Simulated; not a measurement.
**AlRh2: what a guessed cell relaxes into**

Aim: relax a trial structure of AlRh2 and see where it ends.

Method: DFT PBE, scalar-relativistic, plane waves, PAW.

### 1 The structure to begin with

It takes space group R-3m (No. 166, trigonal). The conventional cell has a = 3.144 Å, b = 3.144 Å, c = 15.904 Å, α = 90.00°, β = 90.00°, γ = 120.00°. Al (site symmetry -3m) is surrounded by 6 Rh at 2.25 Å. Around Rh (site symmetry 3m) lie 3 Al at 2.25 Å.

Structure file:

```
CELL_PARAMETERS angstrom
1.57187 0.90752 5.30122
-1.57187 0.90752 5.30122
0.00000 -1.81504 5.30122
ATOMIC_POSITIONS crystal
Al 0.00000 0.00000 0.00000
Rh 0.25000 0.25000 0.25000
Rh 0.75000 0.75000 0.75000
```

A structure generator made this guess: species swapped into a database cell of ZnI2 (R-3m, No. 166), with Al on the Zn sites and Rh on the I sites. Lengths come from tabulated atomic sizes and are only a guess.

### 2 A first look at the guess

Contents of input.yaml:

```yaml
crystal:
  lattice:
    - [1.57187421, 0.907522, 5.30122268]
    - [-1.57187421, 0.907522, 5.30122268]
    - [0.0, -1.815044, 5.30122268]
  atoms:
    - { symbol: Al, position: [0.0, 0.0, 0.0] }
    - { symbol: Rh, position: [0.25, 0.25, 0.25] }
    - { symbol: Rh, position: [0.75, 0.75, 0.75] }
basis:
  ecutwfc: 420
kpoints:
  mp_grid: { grid: [6, 6, 6] }
hamiltonian:
  xc: pbe
scf:
  occupations: { method: gaussian, width: 0.1 }
  lower_state_search: "off"
output:
  forces: true
  stress: true
  eigenvalues: true
```

Run with:

```
$ dft run input.yaml --threads 1 --pin off --max-ram 2560MiB --backend cpu --events-out ev --progress --plain --runs-dir out
```

The program printed, cut to the lines that bear on the results:

```text
Warning: RAYON_NUM_THREADS=1 ignored (pool sized by the plan → 1); use --threads N
[...]
Pseudopotentials: kind: paw
Pseudopotential: Al, paw, valence charge 3, recommended cutoff 420 eV (normal), Al.paw
Pseudopotential: Rh, paw, valence charge 17, recommended cutoff 420 eV (normal), Rh.paw
Functional definition: PBE
[...]
Crystal: 3 atoms, lattice volume = 45.373 Å³
Basis set: ecut = 420 eV, 869 PW (Γ), FFT grids on a1−a3, a2−a3, a3, exchange–correlation on 48×48×80 points (8 copies of the dense FFT grid, shifted against one another)
Bands: 23, of which v1, the nominal top of the filled ones, is band 19 counted from 1 (18 counted from 0)
Symmetry: 12 space group operations
Space group: R-3m (ITA 166), of the structure as read, at distance tolerance 3.6e-5 Å
k-points: 32 of 216
[...]
SCF iter   1: F=—  HF=-13342.409010 eV  |F-HF|=—  |Δ(HF+E_count)|=         —  Δρ=7.11e-3  dr2=1.42e-2  ethr=1.77e-3  ⟨swp⟩=5.4  Hψ=3274  notcnv=0
[...]
SCF iter   6: F=-13342.407582 eV  HF=-13342.407582 eV  |F-HF|=4.36e-9  |Δ(HF+E_count)|=   1.85e-7  Δρ=1.50e-5  dr2=7.71e-8  ethr=2.70e-10  ⟨swp⟩=4.7  Hψ=3337  notcnv=0
[...]
SCF converged after 6 iterations
Free energy (F): -13342.407582 eV
[...]
E sigma→0 (E₀):  -13342.399021 eV
Entropy (-TS):   -0.017122 eV (-5.707 meV/atom)
Fermi energy:    15.126650 eV
[...]
--- Forces (eV/Å), atoms counted from 1 ---
  atom   1  Al    -0.00000000     0.00000000    -0.00000000
  atom   2  Rh     0.00000000     0.00000000    -4.27141075
  atom   3  Rh     0.00000000    -0.00000000     4.27141075
[...]
--- Stress (GPa, compression-positive) ---
       18.722882      -0.000000       0.000000
        0.000000      18.722882      -0.000000
        0.000000      -0.000000      20.078390
  P = ⅓ Tr σ = 19.1747 GPa (191.747 kbar)
--- Band table (eV; the first three rows and the last of 32) ---
  k-point 0: bands = ["-62.4471", "-62.4368", "-30.4754", "-30.3726", "-30.3726", "-30.3534", "-30.3534", "-30.3518", "6.6523", "10.2745", "12.5296", "12.5461", "12.5461", "12.9401", "12.9401", "13.5400", "13.5400", "14.4025", "14.7951", "14.7951", "17.7252", "26.7289", "27.0361"]
[...]
```

It took 1.8 s on 1 thread of Arm Neoverse V1, shared host; peak memory 0.3 GiB.

The probe gives pressure 19.2 GPa, largest force 4.27 eV/Å, gap on this mesh none (metal). A guess like this is first relaxed loosely on the coarse mesh.

### 3 A loose first relaxation

input.yaml: that of step 2 with these lines changed.

```diff
@@ -22 +22,6 @@
   eigenvalues: true
+relax:
+  adjacent_minimum: "off"
+  f_tol: 0.04
+  max_steps: 70
+  cell: { stress_tol: 0.4 }
```

Run with:

```
$ dft run input.yaml --threads 1 --pin off --max-ram 2560MiB --backend cpu --events-out ev --progress --plain --runs-dir out
```

The program printed:

```text
Warning: RAYON_NUM_THREADS=1 ignored (pool sized by the plan → 1); use --threads N
basis.fft_grid_basis auto: the FFT boxes are laid along the combinations [[1, 0, -1], [0, 1, -1], [0, 0, 1]] of the cell's own vectors, 3.144, 3.144 and 5.603 Å long. The dense box has 24×24×40 points. Along the cell's own vectors, as sized, it would have 40×40×40, 2.78 times as many. Of the 12 symmetry operations that the crystal satisfies within crystal.symmetry.tolerance (time reversal apart; of a slab, those that keep its plane) the dense box along the cell's own vectors carries 12, and the one as laid loses 8 of those. basis.fft_grid_basis: typed keeps the cell's own vectors: state it where this run's energies or levels are differenced outside the engine with another run's, or held beside a run that keeps those vectors.
Engine: dft, aarch64-unknown-linux-gnu
Pseudopotentials: kind: paw
Pseudopotential: Al, paw, valence charge 3, recommended cutoff 420 eV (normal), Al.paw
Pseudopotential: Rh, paw, valence charge 17, recommended cutoff 420 eV (normal), Rh.paw
Functional definition: PBE
  parameter kappa = 0.804
  parameter beta = 0.06672455060314922
  exchange = pbe_x(kappa = kappa, mu = beta*pi^2/3)
  correlation = pbe_c(beta = beta)
Crystal: 3 atoms, lattice volume = 45.373 Å³
Basis set: ecut = 420 eV, 869 PW (Γ), FFT grids on a1−a3, a2−a3, a3, exchange–correlation on 48×48×80 points (8 copies of the dense FFT grid, shifted against one another)
Bands: 23, of which v1, the nominal top of the filled ones, is band 19 counted from 1 (18 counted from 0)
Symmetry: 12 space group operations
Space group: R-3m (ITA 166), of the structure as read, at distance tolerance 3.6e-5 Å
k-points: 32 of 216
Non-local potential: Al, projectors of the file, l = 0: 2, l = 1: 2, l = 2: 1
Non-local potential: Rh, projectors of the file, l = 0: 3, l = 1: 2, l = 2: 2, l = 3: 1
PAW form: soft (Blöchl's): semilocal exchange-correlation on the pseudo side does not see the compensation charge
PAW one-centre angular grid: Al, 110 points (default); XC on 64 Gauss nodes
PAW one-centre angular grid: Rh, 590 points (default); XC on 64 Gauss nodes
Initial density: superposition of atomic densities (neutral atoms: chi_scale 0, normalization atom), corrected by the library's trained network
Initial wavefunctions: pseudopotential atomic-orbital guess
Functional: x = pbe(κ = 0.804, μ = 0.2195149727645171), c = pbe(β = 0.06672455060314922)
SCF iter   1: F=—  HF=-13342.409010 eV  |F-HF|=—  |Δ(HF+E_count)|=         —  Δρ=7.11e-3  dr2=1.42e-2  ethr=1.77e-3  ⟨swp⟩=5.4  Hψ=3274  notcnv=0
preconditioner: auto → Kerker (q_TF=auto, 2.637 Å⁻¹)  [metal: Δε(μ)=0.027 eV  Ē_g=7.145 eV  σ=0.100 eV  W_gap=0.15  n_scr=16 (ndim 8)  ℏωp=25.3 eV  f_vac=0.000  D(μ)=3.48/eV (n_scr^D=36)]
SCF iter   2: F=—  HF=-13342.408196 eV  |F-HF|=—  |Δ(HF+E_count)|=   8.14e-4  Δρ=3.41e-3  dr2=3.41e-3  ethr=3.84e-5  ⟨swp⟩=1.8  Hψ=1036  notcnv=0
SCF iter   3: F=—  HF=-13342.407573 eV  |F-HF|=—  |Δ(HF+E_count)|=   6.23e-4  Δρ=6.24e-4  dr2=2.20e-4  ethr=9.21e-6  ⟨swp⟩=2.5  Hψ=1048  notcnv=0
SCF iter   4: F=—  HF=-13342.407562 eV  |F-HF|=—  |Δ(HF+E_count)|=   1.13e-5  Δρ=1.78e-4  dr2=2.24e-5  ethr=5.94e-7  ⟨swp⟩=2.2  Hψ=1023  notcnv=0
SCF iter   5: F=—  HF=-13342.407582 eV  |F-HF|=—  |Δ(HF+E_count)|=   2.04e-5  Δρ=5.41e-5  dr2=2.39e-6  ethr=6.07e-8  ⟨swp⟩=2.0  Hψ=1014  notcnv=0
SCF iter   6: F=-13342.407582 eV  HF=-13342.407582 eV  |F-HF|=4.42e-9  |Δ(HF+E_count)|=   1.85e-7  Δρ=1.50e-5  dr2=7.71e-8  ethr=2.70e-10  ⟨swp⟩=4.7  Hψ=3321  notcnv=0
SCF 1 converged in 6 iterations: F = -13342.407582 eV  dr2 = 7.71e-8
relax step   1: F+E_penalty+E_count = -13342.40758226 eV  Δ(F+E_penalty+E_count) = +0.000e0 eV  max|allowed force component| = 4.271e0 eV/Å  Δτ_max = 0.0000 Å  P = +19.175 GPa  Ω = 45.373 Å³  (6 SCF iters, dr2 threshold 1.00e-7 eV, accepted)
Crystal: 3 atoms, lattice volume = 44.044 Å³
Basis set: ecut = 420 eV, 845 PW (Γ), FFT grids on a1−a3, a2−a3, a3, exchange–correlation on 48×48×80 points (8 copies of the dense FFT grid, shifted against one another)
Initial density: handed on by an earlier stage of this run
Initial wavefunctions: those handed on with the density
iter 1 solved again at ethr=6.25e-4 eV; its pass at ethr=3.10e-3 eV (dr2=2.31e-1 eV) is discarded
SCF iter   1: F=—  HF=-13343.556119 eV  |F-HF|=—  |Δ(HF+E_count)|=         —  Δρ=2.18e-2  dr2=2.33e-1  ethr=6.25e-4  ⟨swp⟩=1.0  Hψ=4194  notcnv=0
preconditioner: auto → Kerker (q_TF=auto, 2.650 Å⁻¹)  [metal: Δε(μ)=0.058 eV  Ē_g=6.995 eV  σ=0.100 eV  W_gap=0.30  n_scr=16 (ndim 8)  ℏωp=25.6 eV  f_vac=0.000  D(μ)=3.77/eV (n_scr^D=36)]
SCF iter   2: F=—  HF=-13343.530688 eV  |F-HF|=—  |Δ(HF+E_count)|=   2.54e-2  Δρ=1.26e-2  dr2=1.16e-1  ethr=6.25e-4  ⟨swp⟩=1.6  Hψ=763  notcnv=0
SCF iter   3: F=—  HF=-13343.507227 eV  |F-HF|=—  |Δ(HF+E_count)|=   2.35e-2  Δρ=2.28e-3  dr2=4.08e-3  ethr=3.13e-4  ⟨swp⟩=2.0  Hψ=1178  notcnv=0
SCF iter   4: F=—  HF=-13343.506095 eV  |F-HF|=—  |Δ(HF+E_count)|=   1.13e-3  Δρ=5.61e-4  dr2=1.52e-4  ethr=1.10e-5  ⟨swp⟩=1.4  Hψ=999  notcnv=0
SCF iter   5: F=—  HF=-13343.506070 eV  |F-HF|=—  |Δ(HF+E_count)|=   2.53e-5  Δρ=2.02e-4  dr2=1.36e-5  ethr=4.11e-7  ⟨swp⟩=2.0  Hψ=1025  notcnv=0
SCF iter   6: F=—  HF=-13343.506068 eV  |F-HF|=—  |Δ(HF+E_count)|=   1.31e-6  Δρ=5.15e-5  dr2=9.51e-7  ethr=3.66e-8  ⟨swp⟩=2.5  Hψ=1203  notcnv=0
SCF iter   7: F=-13343.506068 eV  HF=-13343.506068 eV  |F-HF|=8.77e-10  |Δ(HF+E_count)|=   3.80e-8  Δρ=1.63e-5  dr2=8.60e-8  ethr=8.11e-10  ⟨swp⟩=5.5  Hψ=2991  notcnv=0
SCF 2 converged in 7 iterations: F = -13343.506068 eV  dr2 = 8.60e-8
relax step   2: F+E_penalty+E_count = -13343.50606849 eV  Δ(F+E_penalty+E_count) = -1.098e0 eV  max|allowed force component| = 2.052e0 eV/Å  Δτ_max = 0.1923 Å  P = +8.739 GPa  Ω = 44.044 Å³  energy of the carried Pulay correction = +7.228e-4 eV  (7 SCF iters, dr2 threshold 3.00e-7 eV, accepted)
Crystal: 3 atoms, lattice volume = 42.015 Å³
Basis set: ecut = 420 eV, 799 PW (Γ), FFT grids on a1−a3, a2−a3, a3, exchange–correlation on 48×48×80 points (8 copies of the dense FFT grid, shifted against one another)
iter 1 solved again at ethr=4.87e-4 eV; its pass at ethr=3.10e-3 eV (dr2=1.80e-1 eV) is discarded
SCF iter   1: F=—  HF=-13344.068347 eV  |F-HF|=—  |Δ(HF+E_count)|=         —  Δρ=2.62e-2  dr2=1.81e-1  ethr=4.87e-4  ⟨swp⟩=1.0  Hψ=4474  notcnv=0
preconditioner: auto → Kerker (q_TF=auto, 2.671 Å⁻¹)  [metal: Δε(μ)=0.011 eV  Ē_g=7.049 eV  σ=0.100 eV  W_gap=0.06  n_scr=16 (ndim 8)  ℏωp=26.3 eV  f_vac=0.000  D(μ)=4.33/eV (n_scr^D=48)]
SCF iter   2: F=—  HF=-13344.047259 eV  |F-HF|=—  |Δ(HF+E_count)|=   2.11e-2  Δρ=1.47e-2  dr2=9.08e-2  ethr=4.87e-4  ⟨swp⟩=1.5  Hψ=760  notcnv=0
SCF iter   3: F=—  HF=-13344.030103 eV  |F-HF|=—  |Δ(HF+E_count)|=   1.72e-2  Δρ=2.66e-3  dr2=1.06e-2  ethr=2.45e-4  ⟨swp⟩=2.2  Hψ=914  notcnv=0
SCF iter   4: F=—  HF=-13344.027737 eV  |F-HF|=—  |Δ(HF+E_count)|=   2.37e-3  Δρ=7.54e-4  dr2=2.09e-4  ethr=2.87e-5  ⟨swp⟩=1.8  Hψ=896  notcnv=0
SCF iter   5: F=—  HF=-13344.027730 eV  |F-HF|=—  |Δ(HF+E_count)|=   6.35e-6  Δρ=1.80e-4  dr2=9.58e-6  ethr=5.65e-7  ⟨swp⟩=2.2  Hψ=1004  notcnv=0
SCF iter   6: F=—  HF=-13344.027729 eV  |F-HF|=—  |Δ(HF+E_count)|=   1.16e-6  Δρ=4.51e-5  dr2=5.81e-7  ethr=2.59e-8  ⟨swp⟩=2.8  Hψ=1254  notcnv=0
SCF iter   7: F=-13344.027729 eV  HF=-13344.027729 eV  |F-HF|=6.30e-9  |Δ(HF+E_count)|=   7.67e-8  Δρ=1.25e-5  dr2=2.43e-8  ethr=8.11e-10  ⟨swp⟩=5.3  Hψ=2937  notcnv=0
SCF 3 converged in 7 iterations: F = -13344.027729 eV  dr2 = 2.43e-8
relax step   3: F+E_penalty+E_count = -13344.02772913 eV  Δ(F+E_penalty+E_count) = -5.217e-1 eV  max|allowed force component| = 7.452e-1 eV/Å  Δτ_max = 0.1924 Å  P = +10.706 GPa  Ω = 42.015 Å³  energy of the carried Pulay correction = +1.869e-3 eV  (7 SCF iters, dr2 threshold 3.00e-7 eV, accepted)
[... from here on, the SCF cycles and remarks between the steps are left out ...]
relax step   4: F+E_penalty+E_count = -13344.36915148 eV  Δ(F+E_penalty+E_count) = -3.414e-1 eV  max|allowed force component| = 2.441e-1 eV/Å  Δτ_max = 0.0145 Å  P = +0.976 GPa  Ω = 43.255 Å³  energy of the carried Pulay correction = +1.162e-3 eV  (6 SCF iters, dr2 threshold 3.00e-7 eV, accepted)
relax step   5: F+E_penalty+E_count = -13344.64026819 eV  Δ(F+E_penalty+E_count) = -2.711e-1 eV  max|allowed force component| = 5.017e-1 eV/Å  Δτ_max = 0.0132 Å  P = +0.304 GPa  Ω = 42.544 Å³  energy of the carried Pulay correction = +1.565e-3 eV  (6 SCF iters, dr2 threshold 3.00e-7 eV, accepted)
relax step   6: F+E_penalty+E_count = -13344.71270548 eV  Δ(F+E_penalty+E_count) = -7.244e-2 eV  max|allowed force component| = 3.921e-1 eV/Å  Δτ_max = 0.0524 Å  P = +3.668 GPa  Ω = 41.424 Å³  energy of the carried Pulay correction = +2.213e-3 eV  (7 SCF iters, dr2 threshold 3.00e-7 eV, accepted)
relax step   7: F+E_penalty+E_count = -13344.73382207 eV  Δ(F+E_penalty+E_count) = -2.112e-2 eV  max|allowed force component| = 4.476e-2 eV/Å  Δτ_max = 0.0261 Å  P = +0.164 GPa  Ω = 42.076 Å³  energy of the carried Pulay correction = +1.833e-3 eV  (7 SCF iters, dr2 threshold 3.00e-7 eV, accepted)
relax step   8: F+E_penalty+E_count = -13344.73396218 eV  Δ(F+E_penalty+E_count) = -1.401e-4 eV  max|allowed force component| = 6.323e-3 eV/Å  Δτ_max = 0.0029 Å  P = +0.073 GPa  Ω = 42.102 Å³  energy of the carried Pulay correction = +1.819e-3 eV  (6 SCF iters, dr2 threshold 1.25e-7 eV, accepted)
relax step   9: F+E_penalty+E_count = -13344.74890275 eV  Δ(F+E_penalty+E_count) = -1.494e-2 eV  max|allowed force component| = 6.276e-4 eV/Å  Δτ_max = 0.0000 Å  P = +0.715 GPa  Ω = 42.102 Å³  stress off target by 2.11e0 GPa  SCF on the basis re-selected at this cell (its energy is not comparable with the rows above)  (6 SCF iters)
relax step  10: F+E_penalty+E_count = -13344.75014923 eV  Δ(F+E_penalty+E_count) = -1.246e-3 eV  max|allowed force component| = 9.913e-3 eV/Å  Δτ_max = 0.0017 Å  P = -0.673 GPa  Ω = 42.369 Å³  energy of the carried Pulay correction = -1.332e-4 eV  (6 SCF iters, dr2 threshold 3.00e-7 eV, accepted)
relax step  11: F+E_penalty+E_count = -13344.75054549 eV  Δ(F+E_penalty+E_count) = -3.963e-4 eV  max|allowed force component| = 9.762e-4 eV/Å  Δτ_max = 0.0000 Å  P = +0.016 GPa  Ω = 42.224 Å³  energy of the carried Pulay correction = -5.037e-5 eV  (6 SCF iters, dr2 threshold 3.00e-7 eV, accepted)
iter 1 solved again at ethr=1.82e-7 eV; its pass at ethr=3.10e-3 eV (dr2=6.73e-5 eV) is discarded
SCF iter   1: F=—  HF=-13344.750555 eV  |F-HF|=—  |Δ(HF+E_count)|=         —  Δρ=5.25e-5  dr2=3.98e-8  ethr=1.82e-7  ⟨swp⟩=3.0  Hψ=4837  notcnv=0
eigensolver tolerance schedule: the retry pair's looser diagonalisation over-reported the residual by 1688.59 of it (diagonalisation noise at 0.11 of the residual, at the tolerance the schedule requests for it); recorded, not acted on — ethr = c·dr2/N_el stays at c = 1.0e-1
preconditioner: auto → Kerker (q_TF=auto, 2.669 Å⁻¹)  [metal: Δε(μ)=0.020 eV  Ē_g=6.835 eV  σ=0.100 eV  W_gap=0.11  n_scr=10 (ndim 8)  ℏωp=26.2 eV  f_vac=0.000  D(μ)=5.84/eV (n_scr^D=86)]
SCF iter   2: F=—  HF=-13344.750603 eV  |F-HF|=—  |Δ(HF+E_count)|=   4.75e-5  Δρ=2.64e-5  dr2=8.86e-9  ethr=1.08e-10  ⟨swp⟩=2.2  Hψ=1339  notcnv=0
iter 3 did not close the SCF: its close was put off for the readings that it lacked (scf_convergence_deferred on its scf_iter line)
SCF iter   3: F=-13344.750603 eV  HF=-13344.750603 eV  |F-HF|=6.06e-9  |Δ(HF+E_count)|=   6.13e-7  Δρ=2.82e-6  dr2=2.93e-10  ethr=2.40e-11  ⟨swp⟩=2.0  Hψ=1194  notcnv=0
iter 4 did not close the SCF: its close was put off for the readings that it lacked (scf_convergence_deferred on its scf_iter line)
SCF iter   4: F=-13344.750603 eV  HF=-13344.750603 eV  |F-HF|=1.82e-12  |Δ(HF+E_count)|=   6.10e-9  Δρ=3.13e-7  dr2=3.26e-11  ethr=1.00e-12  ⟨swp⟩=1.1  Hψ=746  notcnv=0
iter 5 did not close the SCF: its close was put off for the readings that it lacked (scf_convergence_deferred on its scf_iter line)
SCF iter   5: F=-13344.750603 eV  HF=-13344.750603 eV  |F-HF|=9.09e-12  |Δ(HF+E_count)|=  1.46e-11  Δρ=1.12e-7  dr2=1.07e-11  ethr=1.00e-12  ⟨swp⟩=1.0  Hψ=736  notcnv=0
iter 6 did not close the SCF: its close was put off for the readings that it lacked (scf_convergence_deferred on its scf_iter line)
SCF iter   6: F=-13344.750603 eV  HF=-13344.750603 eV  |F-HF|=0.00e0  |Δ(HF+E_count)|=    0.00e0  Δρ=3.77e-8  dr2=1.27e-12  ethr=1.00e-12  ⟨swp⟩=1.0  Hψ=736  notcnv=0
SCF iter   7: F=-13344.750603 eV  HF=-13344.750603 eV  |F-HF|=0.00e0  |Δ(HF+E_count)|=  1.82e-12  Δρ=1.59e-8  dr2=4.83e-14  ethr=1.00e-12  ⟨swp⟩=1.0  Hψ=1610  notcnv=0
SCF 12 converged in 7 iterations: F = -13344.750603 eV  dr2 = 4.83e-14
relax step  12: F+E_penalty+E_count = -13344.75060346 eV  Δ(F+E_penalty+E_count) = -5.798e-5 eV  max|allowed force component| = 9.307e-4 eV/Å  Δτ_max = 0.0000 Å  P = +0.015 GPa  Ω = 42.224 Å³  stress off target by 2.14e-2 GPa  SCF on the basis re-selected at this cell (its energy is not comparable with the rows above)  (7 SCF iters)
basis re-selected at this cell: Δ(F+E_penalty+E_count) = -5.798e-5 eV, ΔP = -0.001 GPa vs the last step (what re-selecting the basis moved, of the pressure what is left beyond the Pulay correction that the steps carried, after the strain that the cell walked since its last selection, with what the two solves' SCF thresholds leave and, on support functions, any second-order correction that the steps lacked; it is no measure of the basis error at this ecutwfc). This SCF's stress stands 2.14e-2 GPa from its target on what of the cell is left free (relax.cell.stress_tol is 4.00e-1 GPa) and its largest allowed force component is 9.31e-4 eV/Å (relax.f_tol is 4.00e-2 eV/Å): within both
SCF converged after 7 iterations
Free energy (F): -13344.750603 eV
Harris-Foulkes:  -13344.750603 eV  (|F-HF|=0.00e0)
Internal energy: -13344.721401 eV  (E = F + TS)
E sigma→0 (E₀):  -13344.736002 eV
Entropy (-TS):   -0.029203 eV (-9.734 meV/atom)
Fermi energy:    17.158964 eV
--- Per-component energies (eV) ---
  E_band       = -290.046611
  E_kinetic    = 1173.557483
  E_local      = -4534.569332  (includes V_loc(G=0)·N_el)
  E_nonlocal   = 720.623890
  E_hartree    = 1742.880242
  E_xc         = -484.841199
  E_vxc        = -587.765458  (∫ρ·V_xc dr)
  E_paw        = -7642.326692  (= ΣΔE_a)
  E_vpaw       = -547.655513  (= ΣTr[D̂ρ^β])
  E_aug_tail   = 0.001825  (compensation charges beyond the density's cutoff)
  E_ewald      = -4320.047619
  E_smearing   = -0.029203  (= −TS)
  E_closure    = 0.000000  (closes the sum)
  Σ components = -13344.750603   (vs F -13344.750603, Δ=0.00e0)
--- Forces (eV/Å), atoms counted from 1 ---
  atom   1  Al    -0.00000000    -0.00000000    -0.00000000
  atom   2  Rh    -0.00000000    -0.00000000     0.00093068
  atom   3  Rh     0.00000000     0.00000000    -0.00093068
  max |Σ_I F_I| component: 5.78e-19 eV/Å
--- Stress (GPa, compression-positive) ---
        0.021386       0.000000       0.000000
        0.000000       0.021386      -0.000000
       -0.000000       0.000000       0.002390
  P = ⅓ Tr σ = 0.0151 GPa (0.151 kbar)
--- Band table (eV; the first three rows and the last of 32) ---
  k-point 0: bands = ["-61.0061", "-60.9723", "-28.9638", "-28.7374", "-28.7374", "-28.7144", "-28.7025", "-28.7025", "7.5655", "11.6452", "12.3844", "14.8167", "14.8167", "14.8199", "14.9957", "14.9957", "15.1586", "16.2512", "16.2512", "17.1144", "17.1144", "25.8206", "28.8189"]
  k-point 1: bands = ["-60.9929", "-60.9632", "-28.9431", "-28.8408", "-28.7910", "-28.7635", "-28.7222", "-28.7063", "8.2659", "12.3098", "12.8987", "14.1615", "14.4179", "14.5816", "14.8922", "15.3891", "15.4649", "16.1118", "16.6462", "17.0622", "17.9136", "25.7754", "26.5783"]
  k-point 2: bands = ["-60.9654", "-60.9460", "-29.0304", "-29.0059", "-28.8480", "-28.8143", "-28.7624", "-28.7171", "10.1245", "12.5357", "12.8528", "13.2959", "13.9509", "14.8514", "15.4340", "16.0243", "16.4386", "17.0906", "17.2120", "17.5586", "19.4668", "21.7699", "26.4804"]
  k-point 31: bands = ["-61.0060", "-60.9724", "-28.9607", "-28.7372", "-28.7372", "-28.7177", "-28.7026", "-28.7026", "7.9370", "10.4930", "12.3702", "14.5075", "14.8251", "14.8251", "15.0126", "15.0126", "16.2908", "16.2908", "17.0175", "17.0175", "17.2773", "23.2350", "30.6414"]
--- Relaxed structure (10 steps of the walk, 10 accepted, 2 SCFs on fresh bases) ---
  F+E_penalty+E_count = -13344.75060346 eV   max|allowed force component| = 9.307e-4 eV/Å   (the final SCF, on the basis selected at the relaxed cell)
  cell:  # Å, volume = 42.2240 Å³
    - [1.4004094931770419, 0.8085267978614731, 6.21524452847311]
    - [-1.4004094931770419, 0.8085267978614731, 6.21524452847311]
    - [-5.790858805458493e-34, -1.6170535957229455, 6.21524452847311]
  atoms:
    - { symbol: Al, position: [2.4542311944206146e-19, 2.454231194420611e-19, 2.4542311944206156e-19] }
    - { symbol: Rh, position: [0.22783860490012298, 0.22783860490012298, 0.22783860490012298] }
    - { symbol: Rh, position: [0.772161395099877, 0.772161395099877, 0.772161395099877] }
```

Wall time 24 s (1 thread of Arm Neoverse V1, shared host); peak memory 0.33 GiB.

The steps of the relaxation:

```
step  E - E(step 1) (eV/cell)  largest force component (eV/Å)  pressure (GPa)  volume (Å³)
   1                   0.0000                          4.2714           19.17        45.37
   2                  -1.0985                          2.0518            8.74        44.04
   3                  -1.6201                          0.7452           10.71        42.01
   4                  -1.9616                          0.2441            0.98        43.26
   5                  -2.2327                          0.5017            0.30        42.54
   6                  -2.3051                          0.3921            3.67        41.42
   7                  -2.3262                          0.0448            0.16        42.08
   8                  -2.3264                          0.0063            0.07        42.10
   9                  -2.3413                          0.0006            0.71        42.10
  10                  -2.3426                          0.0099           -0.67        42.37
  11                  -2.3430                          0.0010            0.02        42.22
  12                  -2.3430                          0.0009            0.02        42.22
```

Step 1 is the start. Steps 9, 12 each repeat the geometry before them on a plane-wave basis chosen anew, so the energy can jump there without any move.

Lengths and angles in the start's conventional setting:

|  | before | after | change |
| --- | --- | --- | --- |
| a (Å) | 3.144 | 2.801 | -10.9 % |
| b (Å) | 3.144 | 2.801 | -10.9 % |
| c (Å) | 15.904 | 18.646 | +17.2 % |
| volume (Å³/atom) | 15.12 | 14.07 | -6.9 % |
| shortest distance (Å) | 2.247 | 2.546 | +13.3 % |
| space group (0.01 Å) | R-3m | R-3m | same |

The run keeps the 12 symmetry operations of the start, so it could not have lowered the symmetry.

[end of part 1 of 2]
